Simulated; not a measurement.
# BeRhS3: what a guessed cell relaxes into, part 2 of 3

Aim: relax a trial structure of BeRhS3 and see where it ends.

DFT PBE, scalar-relativistic, plane waves, PAW. The steps go on from the part before.

### Step 3. A loose first relaxation

The input, input.yaml:

```yaml
crystal:
  lattice:
    - [4.55063062, 0.0, 0.0]
    - [0.0, 4.55063062, 0.0]
    - [0.0, 0.0, 4.55063062]
  atoms:
    - { symbol: Be, position: [0.5, 0.5, 0.5] }
    - { symbol: Rh, position: [0.0, 0.0, 0.0], spin: 1.0 }
    - { symbol: S, position: [0.0, 0.5, 0.5] }
    - { symbol: S, position: [0.5, 0.0, 0.5] }
    - { symbol: S, position: [0.5, 0.5, 0.0] }
basis:
  ecutwfc: 420
kpoints:
  mp_grid: { grid: [4, 4, 4] }
hamiltonian:
  xc: pbe
scf:
  occupations: { method: gaussian, width: 0.1 }
  lower_state_search: "off"
output:
  forces: true
  stress: true
  eigenvalues: true
  populations: true
magnetization:
  spin_polarized: true
relax:
  adjacent_minimum: "off"
  f_tol: 0.04
  max_steps: 70
  cell: { stress_tol: 0.4 }
```

The run is started by

```bash
dft run input.yaml --threads 1 --pin off --max-ram 2560MiB --backend cpu --events-out ev --progress --plain --runs-dir out
```

The program printed:

```text
Warning: RAYON_NUM_THREADS=1 ignored (pool sized by the plan → 1); use --threads N
Engine: dft, aarch64-unknown-linux-gnu
Pseudopotentials: kind: paw
Pseudopotential: Be, paw, valence charge 2, recommended cutoff 420 eV (normal), Be.paw
Pseudopotential: Rh, paw, valence charge 17, recommended cutoff 420 eV (normal), Rh.paw
Pseudopotential: S, paw, valence charge 6, recommended cutoff 420 eV (normal), S.paw
Functional definition: PBE
  parameter kappa = 0.804
  parameter beta = 0.06672455060314922
  exchange = pbe_x(kappa = kappa, mu = beta*pi^2/3)
  correlation = pbe_c(beta = beta)
Crystal: 5 atoms, lattice volume = 94.236 Å³
Basis set: ecut = 420 eV, 1839 PW (Γ), exchange–correlation on 64×64×64 points (8 copies of the dense FFT grid, shifted against one another)
Bands: 24, of which v1, the nominal top of the filled ones, is band 19 counted from 1 (18 counted from 0)
Symmetry: 48 space group operations
Space group: Pm-3m (ITA 221), of the structure as read, at distance tolerance 4.6e-5 Å
Magnetic group: BNS 221.92 (UNI 1594), of the structure as read, at distance tolerance 4.6e-5 Å
k-points: 10 of 64
Non-local potential: Be, projectors of the file, l = 0: 2, l = 1: 2, l = 2: 1
Non-local potential: Rh, projectors of the file, l = 0: 3, l = 1: 2, l = 2: 2, l = 3: 1
Non-local potential: S, projectors of the file, l = 0: 2, l = 1: 2, l = 2: 2
PAW form: soft (Blöchl's): semilocal exchange-correlation on the pseudo side does not see the compensation charge
PAW one-centre angular grid: Be, 110 points (default); XC on 64 Gauss nodes
PAW one-centre angular grid: Rh, 590 points (default); XC on 64 Gauss nodes
PAW one-centre angular grid: S, 110 points (default); XC on 64 Gauss nodes
Initial density: superposition of atomic densities (chi_scale 0.1, normalization cell, long waves kept (reshape's long-wave potential 0.02 eV rms))
Starting moments: Σ|m| = 1 μB on 1 of 5 sites
Initial wavefunctions: pseudopotential atomic-orbital guess
Functional: x = pbe(κ = 0.804, μ = 0.2195149727645171), c = pbe(β = 0.06672455060314922)
SCF iter   1: F=—  HF=-9201.223612 eV  |F-HF|=—  |Δ(HF+E_count)|=         —  Δρ=8.90e-2 (↑4.55e-2 ↓8.90e-2)  dr2=4.07e1  dr2_m=5.59e-1  M=2.455 μB ∫|m|=2.455 μB  β_m=1.00  ethr=3.10e-3  ⟨swp⟩=5.2  Hψ=2196  notcnv=0
preconditioner: auto → Kerker (q_TF=auto, 2.335 Å⁻¹)  [metal: Δε(μ)=0.034 eV  Ē_g=7.152 eV  σ=0.100 eV  W_gap=0.18  n_scr=18 (ndim 8)  ℏωp=20.6 eV  f_vac=0.000  D(μ)=9.38/eV (n_scr^D=122)]
spin=Collinear: Kerker preconditioning applied to the charge; magnetization (m = ρ↑ − ρ↓) channel mixes plain (no charge-response kernel on spin).
SCF iter   2: F=—  HF=-9198.853856 eV  |F-HF|=—  |Δ(HF+E_count)|=    2.37e0  Δρ=7.01e-2 (↑2.08e-2 ↓7.01e-2)  dr2=9.21e0  dr2_m=9.11e-1  M=0.919 μB ∫|m|=0.943 μB  β_m=0.30  ethr=3.10e-3  ⟨swp⟩=3.0  Hψ=1147  notcnv=0  defer=5
SCF iter   3: F=—  HF=-9198.287403 eV  |F-HF|=—  |Δ(HF+E_count)|=   5.66e-1  Δρ=1.49e-2 (↑1.32e-2 ↓1.49e-2)  dr2=5.64e-1  dr2_m=7.75e-2  M=1.372 μB ∫|m|=1.424 μB  β_m=0.30  ethr=3.10e-3  ⟨swp⟩=2.0  Hψ=831  notcnv=0  defer=6
SCF iter   4: F=—  HF=-9198.208780 eV  |F-HF|=—  |Δ(HF+E_count)|=   7.86e-2  Δρ=2.30e-2 (↑8.54e-3 ↓2.30e-2)  dr2=8.16e-1  dr2_m=1.64e-1  M=1.062 μB ∫|m|=1.105 μB  β_m=0.30  ethr=1.53e-3  ⟨swp⟩=2.1  Hψ=913  notcnv=0  defer=9
SCF iter   5: F=—  HF=-9198.203643 eV  |F-HF|=—  |Δ(HF+E_count)|=   5.14e-3  Δρ=7.94e-3 (↑7.94e-3 ↓5.67e-3)  dr2=3.13e-2  dr2_m=3.83e-2  M=1.152 μB ∫|m|=1.213 μB  β_m=1.00  ethr=1.53e-3  ⟨swp⟩=1.4  Hψ=567  notcnv=0  defer=11
SCF iter   6: F=—  HF=-9198.242307 eV  |F-HF|=—  |Δ(HF+E_count)|=   3.87e-2  Δρ=1.15e-2 (↑4.00e-3 ↓1.15e-2)  dr2=3.31e-1  dr2_m=2.73e-2  M=0.905 μB ∫|m|=0.978 μB  β_m=0.30  ethr=8.47e-5  ⟨swp⟩=2.0  Hψ=850  notcnv=0  defer=11
SCF iter   7: F=—  HF=-9198.229352 eV  |F-HF|=—  |Δ(HF+E_count)|=   1.30e-2  Δρ=3.48e-3 (↑3.48e-3 ↓1.79e-3)  dr2=8.06e-3  dr2_m=5.57e-3  M=0.954 μB ∫|m|=1.024 μB  β_m=1.00  ethr=8.47e-5  ⟨swp⟩=2.3  Hψ=822  notcnv=0  defer=11
SCF iter   8: F=—  HF=-9198.232348 eV  |F-HF|=—  |Δ(HF+E_count)|=   3.00e-3  Δρ=2.23e-3 (↑2.07e-3 ↓2.23e-3)  dr2=6.57e-4  dr2_m=3.84e-3  M=0.864 μB ∫|m|=0.935 μB  β_m=0.30  ethr=2.18e-5  ⟨swp⟩=1.0  Hψ=524  notcnv=0  defer=11
SCF iter   9: F=—  HF=-9198.235045 eV  |F-HF|=—  |Δ(HF+E_count)|=   2.70e-3  Δρ=3.16e-3 (↑3.16e-3 ↓6.77e-4)  dr2=2.28e-2  dr2_m=2.12e-3  M=0.864 μB ∫|m|=0.931 μB  β_m=0.30  ethr=1.78e-6  ⟨swp⟩=2.5  Hψ=808  notcnv=0  defer=11
Mixer restart at iter 9: flushing history
spin-set hold released at iteration 9 (site moments contracting): the magnetisation degrees of freedom join the quasi-Newton model from the next iteration; the mixer history was flushed
SCF iter  10: F=—  HF=-9198.236266 eV  |F-HF|=—  |Δ(HF+E_count)|=   1.22e-3  Δρ=4.60e-3 (↑1.36e-3 ↓4.60e-3)  dr2=2.79e-2  dr2_m=6.80e-3  M=0.793 μB ∫|m|=0.864 μB  β_m=0.28  ethr=1.78e-6  ⟨swp⟩=2.0  Hψ=843  notcnv=0  defer=11
SCF iter  11: F=—  HF=-9198.235825 eV  |F-HF|=—  |Δ(HF+E_count)|=   4.41e-4  Δρ=2.44e-3 (↑2.44e-3 ↓1.80e-3)  dr2=1.29e-3  dr2_m=3.80e-3  M=0.804 μB ∫|m|=0.871 μB  β_m=0.06  ethr=1.78e-6  ⟨swp⟩=2.0  Hψ=865  notcnv=0  defer=10
SCF iter  12: F=—  HF=-9198.236642 eV  |F-HF|=—  |Δ(HF+E_count)|=   8.17e-4  Δρ=2.22e-3 (↑2.22e-3 ↓2.16e-3)  dr2=2.03e-4  dr2_m=4.08e-3  M=0.780 μB ∫|m|=0.846 μB  β_m=0.03  ethr=1.78e-6  ⟨swp⟩=1.1  Hψ=472  notcnv=0  defer=10
SCF iter  13: F=—  HF=-9198.237259 eV  |F-HF|=—  |Δ(HF+E_count)|=   6.17e-4  Δρ=2.10e-3 (↑2.10e-3 ↓1.96e-3)  dr2=2.97e-4  dr2_m=3.50e-3  M=0.765 μB ∫|m|=0.831 μB  β_m=0.02  ethr=5.49e-7  ⟨swp⟩=1.3  Hψ=477  notcnv=0  defer=10
SCF iter  14: F=—  HF=-9198.238443 eV  |F-HF|=—  |Δ(HF+E_count)|=   1.18e-3  Δρ=1.95e-3 (↑1.83e-3 ↓1.95e-3)  dr2=9.06e-5  dr2_m=3.03e-3  M=0.732 μB ∫|m|=0.801 μB  β_m=0.05  ethr=5.49e-7  ⟨swp⟩=2.0  Hψ=753  notcnv=0  defer=10
SCF iter  15: F=—  HF=-9198.243065 eV  |F-HF|=—  |Δ(HF+E_count)|=   4.62e-3  Δρ=2.04e-3 (↑2.04e-3 ↓1.78e-3)  dr2=9.47e-4  dr2_m=2.89e-3  M=0.623 μB ∫|m|=0.669 μB  β_m=0.11  ethr=2.45e-7  ⟨swp⟩=3.2  Hψ=1083  notcnv=0  defer=10
SCF iter  16: F=—  HF=-9198.249918 eV  |F-HF|=—  |Δ(HF+E_count)|=   6.85e-3  Δρ=1.56e-3 (↑1.56e-3 ↓1.22e-3)  dr2=1.45e-2  dr2_m=2.91e-4  M=0.266 μB ∫|m|=0.283 μB  β_m=0.12  ethr=2.45e-7  ⟨swp⟩=3.1  Hψ=1247  notcnv=0  defer=10  recentre
SCF iter  17: F=—  HF=-9198.249928 eV  |F-HF|=—  |Δ(HF+E_count)|=   1.03e-5  Δρ=1.62e-3 (↑1.62e-3 ↓1.24e-3)  dr2=1.56e-2  dr2_m=2.85e-4  M=0.277 μB ∫|m|=0.295 μB  β_m=0.17  ethr=2.45e-7  ⟨swp⟩=1.4  Hψ=546  notcnv=0  defer=10
SCF iter  18: F=—  HF=-9198.249863 eV  |F-HF|=—  |Δ(HF+E_count)|=   6.51e-5  Δρ=1.30e-3 (↑9.54e-4 ↓1.30e-3)  dr2=5.82e-3  dr2_m=3.50e-4  M=0.084 μB ∫|m|=0.092 μB  β_m=0.58  ethr=2.45e-7  ⟨swp⟩=3.1  Hψ=991  notcnv=0  defer=10
SCF iter  19: F=—  HF=-9198.249933 eV  |F-HF|=—  |Δ(HF+E_count)|=   7.00e-5  Δρ=1.09e-3 (↑8.82e-4 ↓1.09e-3)  dr2=5.41e-3  dr2_m=2.18e-4  M=0.029 μB ∫|m|=0.034 μB  β_m=0.38  ethr=2.45e-7  ⟨swp⟩=2.2  Hψ=821  notcnv=0  defer=9
SCF iter  20: F=—  HF=-9198.250281 eV  |F-HF|=—  |Δ(HF+E_count)|=   3.48e-4  Δρ=1.34e-3 (↑1.15e-3 ↓1.34e-3)  dr2=1.17e-2  dr2_m=9.77e-5  M=-0.141 μB ∫|m|=0.145 μB  β_m=0.27  ethr=2.45e-7  ⟨swp⟩=2.7  Hψ=867  notcnv=0  defer=9
SCF iter  21: F=—  HF=-9198.248566 eV  |F-HF|=—  |Δ(HF+E_count)|=   1.72e-3  Δρ=1.69e-3 (↑7.27e-4 ↓1.69e-3)  dr2=4.85e-3  dr2_m=2.71e-4  M=-0.378 μB ∫|m|=0.400 μB  β_m=0.95  ethr=2.45e-7  ⟨swp⟩=3.0  Hψ=980  notcnv=0  defer=9
SCF iter  22: F=—  HF=-9198.246567 eV  |F-HF|=—  |Δ(HF+E_count)|=   2.00e-3  Δρ=4.81e-3 (↑3.39e-3 ↓4.81e-3)  dr2=7.09e-2  dr2_m=9.11e-4  M=-0.700 μB ∫|m|=0.735 μB  β_m=0.23  ethr=2.45e-7  ⟨swp⟩=3.1  Hψ=1109  notcnv=0  defer=7  recentre
SCF iter  23: F=—  HF=-9198.248498 eV  |F-HF|=—  |Δ(HF+E_count)|=   1.93e-3  Δρ=3.86e-3 (↑2.54e-3 ↓3.86e-3)  dr2=4.12e-2  dr2_m=6.99e-4  M=-0.565 μB ∫|m|=0.594 μB  β_m=0.99  ethr=2.45e-7  ⟨swp⟩=2.4  Hψ=961  notcnv=0  defer=7
SCF iter  24: F=—  HF=-9198.248583 eV  |F-HF|=—  |Δ(HF+E_count)|=   8.56e-5  Δρ=1.16e-3 (↑4.86e-4 ↓1.16e-3)  dr2=1.44e-3  dr2_m=2.96e-4  M=-0.380 μB ∫|m|=0.397 μB  β_m=0.25  ethr=2.45e-7  ⟨swp⟩=3.1  Hψ=1067  notcnv=0  defer=7
SCF iter  25: F=—  HF=-9198.249685 eV  |F-HF|=—  |Δ(HF+E_count)|=   1.10e-3  Δρ=6.75e-4 (↑3.52e-4 ↓6.75e-4)  dr2=1.87e-3  dr2_m=3.01e-5  M=-0.199 μB ∫|m|=0.208 μB  β_m=0.67  ethr=2.45e-7  ⟨swp⟩=2.9  Hψ=901  notcnv=0  defer=7
SCF iter  26: F=—  HF=-9198.249741 eV  |F-HF|=—  |Δ(HF+E_count)|=   5.65e-5  Δρ=1.34e-4 (↑4.31e-5 ↓1.34e-4)  dr2=2.25e-5  dr2_m=5.34e-6  M=-0.127 μB ∫|m|=0.132 μB  β_m=0.79  ethr=2.45e-7  ⟨swp⟩=2.0  Hψ=857  notcnv=0  defer=7
SCF iter  27: F=—  HF=-9198.249820 eV  |F-HF|=—  |Δ(HF+E_count)|=   7.84e-5  Δρ=4.45e-5 (↑2.51e-5 ↓4.45e-5)  dr2=1.07e-6  dr2_m=4.81e-7  M=-0.043 μB ∫|m|=0.044 μB  β_m=0.90  ethr=6.09e-8  ⟨swp⟩=2.7  Hψ=888  notcnv=0  defer=7
SCF iter  28: F=—  HF=-9198.249823 eV  |F-HF|=—  |Δ(HF+E_count)|=   3.42e-6  Δρ=3.26e-5 (↑1.90e-5 ↓3.26e-5)  dr2=1.35e-6  dr2_m=2.47e-7  M=-0.030 μB ∫|m|=0.031 μB  β_m=0.95  ethr=2.89e-9  ⟨swp⟩=2.0  Hψ=883  notcnv=0  defer=7
SCF iter  29: F=—  HF=-9198.249825 eV  |F-HF|=—  |Δ(HF+E_count)|=   2.35e-6  Δρ=1.51e-5 (↑1.23e-5 ↓1.51e-5)  dr2=2.45e-7  dr2_m=7.68e-8  M=-0.015 μB ∫|m|=0.016 μB  β_m=0.97  ethr=2.89e-9  ⟨swp⟩=2.4  Hψ=858  notcnv=0  defer=7
SCF iter  30: F=—  HF=-9198.249826 eV  |F-HF|=—  |Δ(HF+E_count)|=   4.91e-7  Δρ=8.76e-6 (↑4.96e-6 ↓8.76e-6)  dr2=1.32e-7  dr2_m=2.25e-8  M=-0.010 μB ∫|m|=0.010 μB  β_m=0.99  ethr=6.63e-10  ⟨swp⟩=2.0  Hψ=850  notcnv=0  defer=7
iter 31 did not close the SCF: its close was put off for a magnetic moment that had not settled (scf_convergence_deferred on its scf_iter line)
SCF iter  31: F=-9198.249826 eV  HF=-9198.249826 eV  |F-HF|=7.90e-9  |Δ(HF+E_count)|=   2.87e-7  Δρ=3.83e-6 (↑3.28e-6 ↓3.83e-6)  dr2=1.49e-8  dr2_m=3.03e-9  M=-0.003 μB ∫|m|=0.004 μB  β_m=0.99  ethr=2.70e-10  ⟨swp⟩=6.7  Hψ=2152  notcnv=0
iter 32 did not close the SCF: its close was put off for a magnetic moment that had not settled (scf_convergence_deferred on its scf_iter line)
SCF iter  32: F=-9198.249826 eV  HF=-9198.249826 eV  |F-HF|=1.44e-8  |Δ(HF+E_count)|=   1.36e-8  Δρ=3.19e-6 (↑2.00e-6 ↓3.19e-6)  dr2=1.80e-8  dr2_m=1.88e-9  M=-0.003 μB ∫|m|=0.003 μB  β_m=1.00  ethr=4.03e-11  ⟨swp⟩=1.6  Hψ=1482  notcnv=0
SCF iter  33: F=-9198.249826 eV  HF=-9198.249826 eV  |F-HF|=5.64e-11  |Δ(HF+E_count)|=   2.62e-8  Δρ=3.26e-7 (↑3.26e-7 ↓1.29e-7)  dr2=9.70e-11  dr2_m=1.25e-11  M=0.000 μB ∫|m|=0.000 μB  ethr=4.03e-11  ⟨swp⟩=1.8  Hψ=1602  notcnv=0
WARN: the starting moments were not kept: the SCF closed with an absolute magnetisation of 1.1e-5 μB, where they sum to 1 μB in size (1 site). That is at most 0.1 of that sum. Measured as dr2_m measures the in/out step, that magnetisation stands 2.6e-11 eV from none, at or under the dr2_threshold of 1.0e-7 eV: it is no larger than a step whose dr2_m would equal this threshold. The system may hold no moment; this SCF shows only that its start led to no more than that. To try another start: raise the starting moments (crystal.atoms[].spin, magnetization.per_species, magnetization.initial_magnetization, or on a non-collinear deck that types none of these the spinor_matrix: blocks that start its atoms; where the total moment is fixed, keep their sum and leave initial_magnetization as it is; typed ones take the place of any that the run laid by itself, positive ones on a crystal's lanthanoids without a Hubbard term where scf.initial_density.shell_occupations: [] is typed) or, if the notice of its spin-set hold's release reads "site moments contracting" or "site moments show no strong build", lengthen the hold (scf.mixing.spin_hold: { on: { confirm: 4 } }). Each may lead to a state that holds a moment. A second SCF, from the converged charge density, with the starting moments and any scf.initial_density.shell_occupations laid on it anew, would have followed, and was not run: the deck does not ask for one (magnetization.retry_lost_moments is false, the default). To let it run, set magnetization.retry_lost_moments: true and run the deck again, where that key's refused combinations let it; where memory then withholds it, that run's warning says so.
SCF 1 converged in 33 iterations: F = -9198.249826 eV  dr2 = 9.70e-11
relax step   1: F+E_penalty+E_count = -9198.24982629 eV  Δ(F+E_penalty+E_count) = +0.000e0 eV  max|allowed force component| = 5.443e-30 eV/Å  Δτ_max = 0.0000 Å  P = -12.048 GPa  Ω = 94.236 Å³  (33 SCF iters, dr2 threshold 1.00e-7 eV, accepted)
[... 23 lines left out ...]
relax step   2: F+E_penalty+E_count = -9199.01062832 eV  Δ(F+E_penalty+E_count) = -7.608e-1 eV  max|allowed force component| = 2.695e-30 eV/Å  Δτ_max = 0.0000 Å  P = -5.438 GPa  Ω = 81.115 Å³  energy of the carried Pulay correction = +1.414e-3 eV  (12 SCF iters, dr2 threshold 5.00e-7 eV, accepted)
[... 20 lines left out ...]
relax step   3: F+E_penalty+E_count = -9199.09106442 eV  Δ(F+E_penalty+E_count) = -8.044e-2 eV  max|allowed force component| = 7.258e-30 eV/Å  Δτ_max = 0.0000 Å  P = +3.259 GPa  Ω = 72.804 Å³  energy of the carried Pulay correction = +2.425e-3 eV  (11 SCF iters, dr2 threshold 5.00e-7 eV, accepted)
[... 21 lines left out ...]
relax step   4: F+E_penalty+E_count = -9199.11520897 eV  Δ(F+E_penalty+E_count) = -2.414e-2 eV  max|allowed force component| = 6.732e-30 eV/Å  Δτ_max = 0.0000 Å  P = -0.419 GPa  Ω = 75.711 Å³  energy of the carried Pulay correction = +2.060e-3 eV  (10 SCF iters, dr2 threshold 5.00e-7 eV, accepted)
[... 19 lines left out ...]
relax step   5: F+E_penalty+E_count = -9199.11573507 eV  Δ(F+E_penalty+E_count) = -5.261e-4 eV  max|allowed force component| = 2.419e-30 eV/Å  Δτ_max = 0.0000 Å  P = -0.007 GPa  Ω = 75.351 Å³  energy of the carried Pulay correction = +2.104e-3 eV  (9 SCF iters, dr2 threshold 4.39e-7 eV, accepted)
[... 13 lines left out ...]
relax step   6: F+E_penalty+E_count = -9199.11375007 eV  Δ(F+E_penalty+E_count) = +1.985e-3 eV  max|allowed force component| = 2.222e-30 eV/Å  Δτ_max = 0.0000 Å  P = -0.014 GPa  Ω = 75.351 Å³  stress off target by 1.36e-2 GPa  SCF on the basis re-selected at this cell (its energy is not comparable with the rows above)  (6 SCF iters)
basis re-selected at this cell: Δ(F+E_penalty+E_count) = +1.985e-3 eV, ΔP = -0.006 GPa vs the last step (what re-selecting the basis moved, of the pressure what is left beyond the Pulay correction that the steps carried, after the strain that the cell walked since its last selection, with what the two solves' SCF thresholds leave and, on support functions, any second-order correction that the steps lacked; it is no measure of the basis error at this ecutwfc). The dense FFT grid was sized anew with the basis: this SCF ran on 30×30×30 points, the steps before it on 32×32×32, so part of this shift can come from that change (see relax.cell in the input reference). This SCF's stress stands 1.36e-2 GPa from its target on what of the cell is left free (relax.cell.stress_tol is 4.00e-1 GPa) and its largest allowed force component is 2.22e-30 eV/Å (relax.f_tol is 4.00e-2 eV/Å): within both
SCF converged after 6 iterations
Magnetization: 0.0000 μB (18.5000 up, 18.5000 down)
Absolute magnetization: 0.0000 μB (∫|ρ↑−ρ↓|, with the PAW one-centre terms)
Spin contamination: 0.0000 ħ² per cell (⟨S²⟩ above its minimum at these occupations)
Per-site moments (μB) at R_I (Å): [(-5.5749316113440654e-8, 0.871142773594084), (5.756024634478149e-6, 1.2319819251800679), (7.141648522297876e-7, 0.871142773594084), (7.141648525252517e-7, 0.871142773594084), (7.141648522254904e-7, 0.871142773594084)]
Free energy (F): -9199.113750 eV
Harris-Foulkes:  -9199.113750 eV  (|F-HF|=4.00e-11)
Internal energy: -9199.088152 eV  (E = F + TS)
E sigma→0 (E₀):  -9199.100951 eV
Entropy (-TS):   -0.025598 eV (-5.120 meV/atom)
Fermi energy:    10.144521 eV
--- Per-component energies (eV) ---
  E_band       = -200.441624
  E_kinetic    = 911.788004
  E_local      = -2718.707858  (includes V_loc(G=0)·N_el)
  E_nonlocal   = 451.563344
  E_hartree    = 1001.086036
  E_xc         = -529.105012
  E_vxc        = -556.521092  (∫ρ·V_xc dr)
  E_paw        = -5449.363667  (= ΣΔE_a)
  E_vpaw       = -290.736736  (= ΣTr[D̂ρ^β])
  E_aug_tail   = 0.000915  (compensation charges beyond the density's cutoff)
  E_ewald      = -2866.349914
  E_smearing   = -0.025598  (= −TS)
  E_closure    = 0.000000  (closes the sum)
  Σ components = -9199.113750   (vs F -9199.113750, Δ=0.00e0)
--- Forces (eV/Å), atoms counted from 1 ---
  atom   1  Be     0.00000000     0.00000000     0.00000000
  atom   2  Rh     0.00000000     0.00000000     0.00000000
  atom   3  S     -0.00000000     0.00000000     0.00000000
  atom   4  S     -0.00000000     0.00000000     0.00000000
  atom   5  S      0.00000000     0.00000000     0.00000000
  max |Σ_I F_I| component: 2.56e-30 eV/Å
--- Stress (GPa, compression-positive) ---
       -0.013609      -0.000000      -0.000000
       -0.000000      -0.013609       0.000000
       -0.000000       0.000000      -0.013609
  P = ⅓ Tr σ = -0.0136 GPa (-0.136 kbar)
--- Band table (eV; the first three rows and the last of 20) ---
  k-point 0 ↑: bands = ["-67.7241", "-35.6314", "-35.6314", "-35.6314", "-5.4168", "-1.3962", "-1.3962", "3.7422", "3.7422", "3.7422", "8.5758", "8.5758", "8.5758", "8.5829", "8.5829", "8.8917", "8.8917", "8.8917", "9.7663", "9.7663", "9.7663", "10.0531", "15.6912", "16.7794"]
  k-point 1 ↑: bands = ["-67.7240", "-35.6322", "-35.6313", "-35.6313", "-5.0695", "-2.2801", "-1.3192", "3.9380", "3.9380", "4.7292", "7.1537", "7.7025", "7.7025", "8.4652", "8.6143", "8.8435", "8.8602", "8.8602", "10.2093", "10.2290", "10.2290", "11.2114", "16.6846", "16.7336"]
  k-point 2 ↑: bands = ["-67.7240", "-35.6330", "-35.6313", "-35.6313", "-4.4210", "-3.3458", "-1.2381", "4.1741", "4.1741", "6.4856", "6.5631", "6.5870", "7.3208", "7.3208", "8.1928", "8.1928", "8.6536", "8.9296", "10.7411", "10.9922", "10.9922", "13.9539", "14.2889", "16.6835"]
  k-point 9 ↓: bands = ["-67.7240", "-35.6327", "-35.6327", "-35.6327", "-2.9335", "-2.9335", "-2.9335", "1.5633", "4.6305", "4.6305", "4.6305", "8.9963", "8.9963", "9.0131", "9.0131", "9.0131", "10.1307", "10.1307", "10.5410", "11.1063", "11.1063", "11.1063", "15.0458", "15.0458"]
--- Relaxed structure (5 steps of the walk, 5 accepted, 1 SCFs on fresh bases) ---
  F+E_penalty+E_count = -9199.11375007 eV   max|allowed force component| = 2.222e-30 eV/Å   (the final SCF, on the basis selected at the relaxed cell)
  cell:  # Å, volume = 75.3505 Å³
    - [4.223722538637983, -1.283953296258157e-33, -3.450624483693798e-33]
    - [1.0271626370065257e-33, 4.223722538637983, -6.419766481290786e-35]
    - [-2.9370431651905343e-33, -6.419766481290786e-35, 4.223722538637983]
  atoms:
    - { symbol: Be, position: [0.5, 0.5, 0.5] }
    - { symbol: Rh, position: [-9.275629717990163e-35, -4.518783489059855e-37, -2.6451415545599955e-36] }
    - { symbol: S, position: [9.522509596422735e-36, 0.5, 0.5] }
    - { symbol: S, position: [0.5, -2.9868056720278507e-36, 0.5] }
    - { symbol: S, position: [0.5, 0.5, -4.408569257604733e-36] }
--- Löwdin populations: 5 sites ---
  site symbol       q [e]    m [muB]
     0     Be      0.5498    -0.0000
     1     Rh     16.6261     0.0000
     2      S      6.4330     0.0000
     3      S      6.4330     0.0000
     4      S      6.4330     0.0000
  spilling = 0.014192 (of n_electrons = 37.000000)
```

It took 22 s on 1 thread of Arm Neoverse V2, shared host; peak memory 0.36 GiB.

Step by step:

| step | energy from step 1 (eV/cell) | largest force component (eV/Å) | pressure (GPa) | volume (Å³) |
| --- | --- | --- | --- | --- |
| 1 | 0.0000 | 0.0000 | -12.05 | 94.24 |
| 2 | -0.7608 | 0.0000 | -5.44 | 81.11 |
| 3 | -0.8412 | 0.0000 | 3.26 | 72.80 |
| 4 | -0.8654 | 0.0000 | -0.42 | 75.71 |
| 5 | -0.8659 | 0.0000 | -0.01 | 75.35 |
| 6 | -0.8639 | 0.0000 | -0.01 | 75.35 |

Step 1 is the start. Step 6 repeats the geometry before it on a plane-wave basis chosen anew for that cell, so its energy need not be comparable with the rows above.

|  | before | after | change |
| --- | --- | --- | --- |
| a (Å) | 4.551 | 4.224 | -7.2 % |
| b (Å) | 4.551 | 4.224 | -7.2 % |
| c (Å) | 4.551 | 4.224 | -7.2 % |
| volume (Å³/atom) | 18.85 | 15.07 | -20.0 % |
| shortest distance (Å) | 2.275 | 2.112 | -7.2 % |
| space group (0.01 Å) | Pm-3m | Pm-3m | same |

Forces and stress were held to the start's 48 operations: a distortion of lower symmetry was not tested.

Site by site:

```csv
atom,Löwdin electrons
Be1,0.55
Rh2,16.63
S3,6.43
S4,6.43
S5,6.43
```

The Löwdin counts miss 0.53 of the 37 electrons, which the atomic orbitals do not span, so they are no charges.

(Continued in part 3 of 3.)
